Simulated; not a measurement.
AlClH6Si2, SMILES [AlH2][SiH]([SiH3])Cl: vertical energies of changing the electron count, run with the DFT code, driven from Python.

`ip.py`
```python
"""Vertical ionisation energy and electron affinity of AlClH6Si2."""

import dft as az

BASIS = "def2-SVPD"
LEVEL = "mp2"


def single_point(molecule, charge=0, unpaired=0):
    calc = molecule.calculation().basis(gaussian=BASIS).correlation(LEVEL)
    if charge:
        calc = calc.charge(charge)
    if unpaired:
        calc = calc.spin("collinear", total=unpaired)
    report = calc.run().report
    if report["published_state_doubts"]:
        print("  doubts:", report["published_state_doubts"])
    return report["free_energy_ev"]

geometry = (
    az.Crystal.molecule()
    .atom("Al", [-1.1484, 1.4448, -0.8953])
    .atom("Si", [0.115, -0.4672, -0.7852])
    .atom("Si", [0.8648, -0.6856, 1.2819])
    .atom("Cl", [-0.9801, -2.1179, -1.2745])
    .atom("H", [-1.8892, 1.892, -2.3032])
    .atom("H", [-1.3939, 2.4124, 0.391])
    .atom("H", [1.2721, -0.3606, -1.7199])
    .atom("H", [1.7551, -1.888, 1.3764])
    .atom("H", [-0.2303, -0.7682, 2.2712])
    .atom("H", [1.718, 0.4871, 1.6606])
)

# delta-SCF style differences, no relaxation
parent = single_point(geometry, 0, 0)
cation = single_point(geometry, 1, 1)
print(f"E(N)   = {parent:.5f} eV")
print(f"E(N-1) = {cation:.5f} eV  (1 unpaired)")
print(f"vertical ionisation energy {cation - parent:.3f} eV")
anion = single_point(geometry, -1, 1)
print(f"E(N+1) = {anion:.5f} eV  (1 unpaired)")
print(f"vertical electron affinity {parent - anion:.3f} eV" + ("" if anion < parent else " (unbound in this basis)"))
print(f"fundamental gap IP - EA = {cation + anion - 2 * parent:.3f} eV")
```

What does it cost to change the electron count at this fixed geometry?

At this unrelaxed geometry removing an electron costs 9.45 eV and adding one releases 0.76 eV.

The run itself:

```console
$ python ip.py
E(N)   = -34907.20251 eV
E(N-1) = -34897.75334 eV  (1 unpaired)
vertical ionisation energy 9.449 eV
E(N+1) = -34907.96641 eV  (1 unpaired)
vertical electron affinity 0.764 eV
fundamental gap IP - EA = 8.685 eV
```

What to keep in mind:
- Total energies depend on the basis set; only differences at equal settings carry meaning.
- The geometry is a force-field or estimated start, not a minimum of this method, and the basis set is short of its limit. All parts are taken at fixed geometry, without zero-point energy. At an unrelaxed start these energies can be a whole eV from those at the minimum, and a small affinity can change sign.
- The whole script took 26 s on 1 thread of Arm Neoverse V1 (shared host), peak memory 0.51 GiB.
